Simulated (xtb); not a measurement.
# GFN1-xTB run of CH9ClGeSi2 (SMILES C[SiH]([GeH3])[SiH2]Cl)

Aim: the vertical singlet–triplet gap of CH9ClGeSi2 at GFN1-xTB, from 2 runs. 

The results are computed with xtb 6.7.1.

19 further runs of the same task are left out: 19 set aside as unsound or not needed.

### Step 1. The system as given

CH9ClGeSi2 has 14 atoms, charge 0, and is taken as a singlet. As SMILES, `C[SiH]([GeH3])[SiH2]Cl`. The shape comes from GFN2-xTB, which is rough for such elements, and wasn't checked as a minimum. This is one conformer, not always the lowest.

Bond lengths: C1–Si2 1.906 Å, Si2–Ge3 2.356 Å, Si2–Si4 2.327 Å, Si4–Cl5 2.029 Å, C1–H6 1.086 Å, C1–H7 1.087 Å, C1–H8 1.087 Å, Si2–H9 1.476 Å, Ge3–H10 1.499 Å, Ge3–H11 1.502 Å, Ge3–H12 1.501 Å, Si4–H13 1.465 Å, Si4–H14 1.465 Å. Some angles: C1–Si2–Ge3 108.2°, C1–Si2–Si4 111.6°, Ge3–Si2–Si4 112.4°, Si2–Si4–Cl5 108.7°, C1–Si2–H9 107.3°, Ge3–Si2–H9 107.8°, Si4–Si2–H9 109.2°, Si2–C1–H6 111.7°, Si2–C1–H7 111.3°, Si2–C1–H8 110.8°.

### Step 2. Energy and gradient at GFN1-xTB

.CHRG

```
0
```

.UHF

```
0
```

coord

```
$coord angs
    -1.0181900    -0.5599000     1.5667700  C
    -0.3214200    -0.5315200    -0.2069100  Si
     2.0272600    -0.6627200    -0.0779200  Ge
    -1.0436100     1.3444200    -1.3798500  Si
    -0.3304900     3.0030900    -0.4538800  Cl
    -2.1044100    -0.5593900     1.5717700  H
    -0.6858400    -1.4429400     2.1069300  H
    -0.6856100     0.3113900     2.1257100  H
    -0.8049000    -1.7473900    -0.8890100  H
     2.6991300     0.4790200     0.6239300  H
     2.5893800    -1.8664700     0.6232900  H
     2.7204500    -0.6986300    -1.4088100  H
    -2.4964600     1.5163500    -1.4465100  H
    -0.5452800     1.4146800    -2.7555300  H
$end
```

Command:

```
xtb coord --grad --gfn 1 | tee run.log
```

Standard output:

```text
* xtb version 6.7.1
[...]
          :  # basis functions                  62          :
[...]
          :  # electrons                        32          :
[...]
          :  Hamiltonian                  GFN1-xTB          :
[...]
          :  net charge                          0          :
          :  unpaired electrons                  0          :
[...]
   *** convergence criteria satisfied after 12 iterations ***
[...]
         ::                     SUMMARY                     ::
         :::::::::::::::::::::::::::::::::::::::::::::::::::::
         :: total energy             -16.653084504951 Eh    ::
         :: gradient norm              0.021969706427 Eh/a0 ::
         :: HOMO-LUMO gap              3.726269094137 eV    ::
         ::.................................................::
         :: SCC energy               -16.787464234298 Eh    ::
         :: -> electrostatic           0.023074561405 Eh    ::
         :: repulsion energy           0.140908742454 Eh    ::
         :: dispersion energy         -0.006529013107 Eh    ::
         :: halogen bond corr.         0.000000000000 Eh    ::
         :: add. restraining           0.000000000000 Eh    ::
         :: total charge              -0.000000000000 e     ::
         :::::::::::::::::::::::::::::::::::::::::::::::::::::
[...]
        16        2.0000           -0.4163385             -11.3291 (HOMO)
        17                         -0.2794006              -7.6029 (LUMO)
[...]
     #   Z sym  total        # sym  WBO       # sym  WBO       # sym  WBO
 ---------------------------------------------------------------------------
     1   6      3.956 --     2      1.048     6      0.934     8      0.927
                             7      0.925
     2  14      4.236 --     1      1.048     3      0.946     4      0.944
                             9      0.857
     3  32      3.968 --     2      0.946    12      0.915    10      0.913
                            11      0.908
     4  14      4.398 --     5      1.447     2      0.944    13      0.910
                            14      0.906
     5  17      1.549 --     4      1.447
     6   1      0.995 --     1      0.934
     7   1      0.995 --     1      0.925
     8   1      0.996 --     1      0.927
     9   1      0.992 --     2      0.857
[...]
          | TOTAL ENERGY              -16.653084504951 Eh   |
          | GRADIENT NORM               0.021969706427 Eh/α |
          | HOMO-LUMO GAP               3.726269094137 eV   |
           -------------------------------------------------
[...]
```

Standard error:

```text
normal termination of xtb
```

It took 0.054 s on 1 thread of Arm Neoverse N1, shared host.

### Step 3. The triplet

.CHRG is that of step 2.

.UHF

```
2
```

start.xyz

```xyz
14
start
C     -1.01819    -0.55990     1.56677
Si    -0.32142    -0.53152    -0.20691
Ge     2.02726    -0.66272    -0.07792
Si    -1.04361     1.34442    -1.37985
Cl    -0.33049     3.00309    -0.45388
H     -2.10441    -0.55939     1.57177
H     -0.68584    -1.44294     2.10693
H     -0.68561     0.31139     2.12571
H     -0.80490    -1.74739    -0.88901
H      2.69913     0.47902     0.62393
H      2.58938    -1.86647     0.62329
H      2.72045    -0.69863    -1.40881
H     -2.49646     1.51635    -1.44651
H     -0.54528     1.41468    -2.75553
```

Command:

```
xtb start.xyz --json --gfn 1 --grad > xtb.out 2> xtb.err
```

Standard output:

```text
* xtb version 6.7.1
[...]
          :  # basis functions                  62          :
[...]
          :  # electrons                        32          :
[...]
          :  Hamiltonian                  GFN1-xTB          :
[...]
          :  net charge                          0          :
          :  unpaired electrons                  2          :
[...]
   *** convergence criteria satisfied after 13 iterations ***
[...]
         ::                     SUMMARY                     ::
         :::::::::::::::::::::::::::::::::::::::::::::::::::::
         :: total energy             -16.511218007013 Eh    ::
         :: gradient norm              0.029238103608 Eh/a0 ::
         :: HOMO-LUMO gap              0.146647475239 eV    ::
         ::.................................................::
         :: SCC energy               -16.645597736360 Eh    ::
         :: -> electrostatic           0.016029814094 Eh    ::
         :: repulsion energy           0.140908742454 Eh    ::
         :: dispersion energy         -0.006529013107 Eh    ::
         :: halogen bond corr.         0.000000000000 Eh    ::
         :: add. restraining           0.000000000000 Eh    ::
         :: total charge              -0.000000000000 e     ::
         :::::::::::::::::::::::::::::::::::::::::::::::::::::
[...]
        17        0.9446           -0.2558870              -6.9630 (HOMO)
        18        0.0554           -0.2504978              -6.8164 (LUMO)
[...]
     #   Z sym  total        # sym  WBO       # sym  WBO       # sym  WBO
 ---------------------------------------------------------------------------
     1   6      3.928 --     2      1.022     6      0.932     8      0.929
                             7      0.917
     2  14      4.166 --     1      1.022     3      0.951     4      0.939
                             9      0.863
     3  32      4.087 --     2      0.951    10      0.909    12      0.902
                            11      0.895     4      0.199
     4  14      4.453 --     5      1.415     2      0.939    13      0.891
                            14      0.887     3      0.199
     5  17      1.525 --     4      1.415
     6   1      1.008 --     1      0.932
     7   1      1.008 --     1      0.917
     8   1      1.015 --     1      0.929
     9   1      0.989 --     2      0.863
[...]
          | TOTAL ENERGY              -16.511218007013 Eh   |
          | GRADIENT NORM               0.029238103608 Eh/α |
          | HOMO-LUMO GAP               0.146647475239 eV   |
           -------------------------------------------------
[...]
```

Standard error:

```text
normal termination of xtb
```

Run time: 0.067 s. Hardware: 1 thread of Arm Neoverse N1, shared host.

### Step 4. Summary of results

At GFN1-xTB:

```
                                        quantity          value
                           singlet: total energy   -16.65308 Eh
                          singlet: dipole moment         2.65 D
                            singlet: HOMO energy      -11.33 eV
                            singlet: LUMO energy       -7.60 eV
                          singlet: HOMO–LUMO gap        3.73 eV
                      singlet: dispersion energy  -17.14 kJ/mol
               singlet: largest force on an atom     0.641 eV/Å
                           triplet: total energy   -16.51122 Eh
                          triplet: dipole moment         2.45 D
            triplet: HOMO energy (partly filled)       -6.96 eV
                            triplet: LUMO energy       -6.82 eV
                      triplet: dispersion energy  -17.14 kJ/mol
               triplet: largest force on an atom     0.859 eV/Å
vertical energy of the triplet above the singlet       3.860 eV
```

**Reading.** The method runs without spin polarisation, so open shells lack the exchange term that lowers high spin: such gaps come out too high and can have the wrong sign. The largest force (singlet) is 0.64 eV/Å: the shape isn't a stationary point for this species at this level. At this shape the triplet lies 3.86 eV (372 kJ/mol) above the singlet. Mulliken charges (triplet) run from -0.21 on C1 to +0.26 on Si4.
